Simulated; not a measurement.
# Cd2Te: a trial structure relaxed, part 2 of 2

Where does Cd2Te go from the start given, AlB2 type (P6/mmm, No. 191)?

DFT PBE, scalar-relativistic, plane waves, PAW. The steps go on from the part before.

### Step 4. Full relaxation

input.yaml

```yaml
crystal:
  lattice:
    - [4.7737891043, 0.0, 0.0]
    - [-2.3868945522, 4.1342226367, 0.0]
    - [0.0, 0.0, 4.3026402544]
  atoms:
    - { symbol: Cd, position: [0.3333333333, 0.6666666667, 0.5] }
    - { symbol: Cd, position: [0.6666666667, 0.3333333333, 0.5] }
    - { symbol: Te, position: [0.0, 0.0, 0.0] }
basis:
  ecutwfc: 420
kpoints:
  mp_grid: { grid: [12, 12, 12] }
hamiltonian:
  xc: pbe
scf:
  occupations: { method: gaussian, width: 0.1 }
output:
  forces: true
  stress: true
  eigenvalues: true
relax:
  adjacent_minimum: "off"
  f_tol: 0.01
  max_steps: 80
  cell: { stress_tol: 0.05 }
```

The run is started by

```bash
$ dft run input.yaml --threads 1 --pin off --max-ram 2560MiB --backend cpu --events-out ev --progress --plain --runs-dir out
```

What it wrote (excerpt; [...] marks lines left out):

```text
Warning: RAYON_NUM_THREADS=1 ignored (pool sized by the plan → 1); use --threads N
[...]
Pseudopotentials: kind: paw
Pseudopotential: Cd, paw, valence charge 20, recommended cutoff 420 eV (normal), Cd.paw
Pseudopotential: Te, paw, valence charge 16, recommended cutoff 420 eV (normal), Te.paw
Functional definition: PBE
[...]
Crystal: 3 atoms, lattice volume = 84.917 Å³
Basis set: ecut = 420 eV, 1653 PW (Γ), exchange–correlation on 64×64×60 points (8 copies of the dense FFT grid, shifted against one another)
Bands: 34, of which v1, the nominal top of the filled ones, is band 28 counted from 1 (27 counted from 0)
Symmetry: 24 space group operations
Space group: P6/mmm (ITA 191), of the structure as read, at distance tolerance 4.4e-5 Å
k-points: 133 of 1728
[...]
SCF iter   1: F=—  HF=-23488.523298 eV  |F-HF|=—  |Δ(HF+E_count)|=         —  Δρ=1.58e-3  dr2=3.11e-3  ethr=1.77e-3  ⟨swp⟩=6.5  Hψ=18009  notcnv=0  defer=5
[...]
  atom   3  Te     0.00000000     0.00000000     0.00000000
[...]
--- Stress (GPa, compression-positive) ---
       -0.000617      -0.000000       0.000000
       -0.000000      -0.000617       0.000000
       -0.000000       0.000000       0.021567
  P = ⅓ Tr σ = 0.0068 GPa (0.068 kbar)
--- Band table (eV; the first three rows and the last of 133) ---
[...]
--- Relaxed structure (3 steps of the walk, 3 accepted, 1 SCFs on fresh bases) ---
  F+E_penalty+E_count = -23488.54557016 eV   max|allowed force component| = 7.401e-17 eV/Å   (the final SCF, on the basis selected at the relaxed cell)
  cell:  # Å, volume = 84.2292 Å³
    - [4.8402835658916725, 2.926956503925611e-11, -4.18346687940745e-34]
    - [-2.4201417829711844, 4.191808529567883, 2.0917334397256336e-34]
    - [-2.5137198990669906e-34, 0.0, 4.151359479083245]
  atoms:
    - { symbol: Cd, position: [0.33333333333333326, 0.6666666666666666, 0.49999999999999994] }
    - { symbol: Cd, position: [0.6666666666666665, 0.33333333333333337, 0.49999999999999994] }
    - { symbol: Te, position: [5.050951827534795e-34, -6.470146748760385e-37, 8.236092143148846e-84] }
```

Wall time 72 s (1 thread of Intel Xeon Platinum 8375C at 2.90GHz (Ice Lake), shared host); peak memory 0.61 GiB.

Step by step:

```csv
step,energy from step 1 (eV/cell),largest force component (eV/Å),pressure (GPa),volume (Å³)
1,0.0000,0.0000,0.25,84.92
2,-0.0210,0.0000,-0.15,84.76
3,-0.0218,0.0000,0.01,84.23
4,-0.0216,0.0000,0.01,84.23
```

Step 1 is the start. Step 4 repeats the geometry before it on a plane-wave basis chosen anew for that cell, so its energy need not be comparable with the rows above.

|  | before | after | change |
| --- | --- | --- | --- |
| a (Å) | 4.774 | 4.840 | +1.4 % |
| b (Å) | 4.774 | 4.840 | +1.4 % |
| c (Å) | 4.303 | 4.151 | -3.5 % |
| volume (Å³/atom) | 28.31 | 28.08 | -0.8 % |
| shortest distance (Å) | 2.756 | 2.795 | +1.4 % |
| space group (0.01 Å) | P6/mmm | P6/mmm | same |

The run keeps the 24 symmetry operations of the start, so it could not have lowered the symmetry.

### Step 5. Results

This closing draws on all 2 parts. Changes of volume or cell count from the first structure of part 1.

Formation energies count from the elements, computed with the same settings in runs not shown here.

```
                          quantity                                                                       value
                              cell  a = 4.840 Å, b = 4.840 Å, c = 4.151 Å, α = 90.00°, β = 90.00°, γ = 120.00°
                       space group                                                            P6/mmm (No. 191)
                            volume                                                               28.08 Å³/atom
                   gap on the mesh                                                                none (metal)
formation energy from the elements                                                              +0.107 eV/atom
```

What this shows: The space group stayed P6/mmm, and from the first guess the volume went from 25.20 to 28.08 Å³/atom. The formation energy of +0.11 eV/atom is positive, so the elements lie lower than this structure; another structure of the compound can lie lower. Spin-orbit coupling is left out for Te.
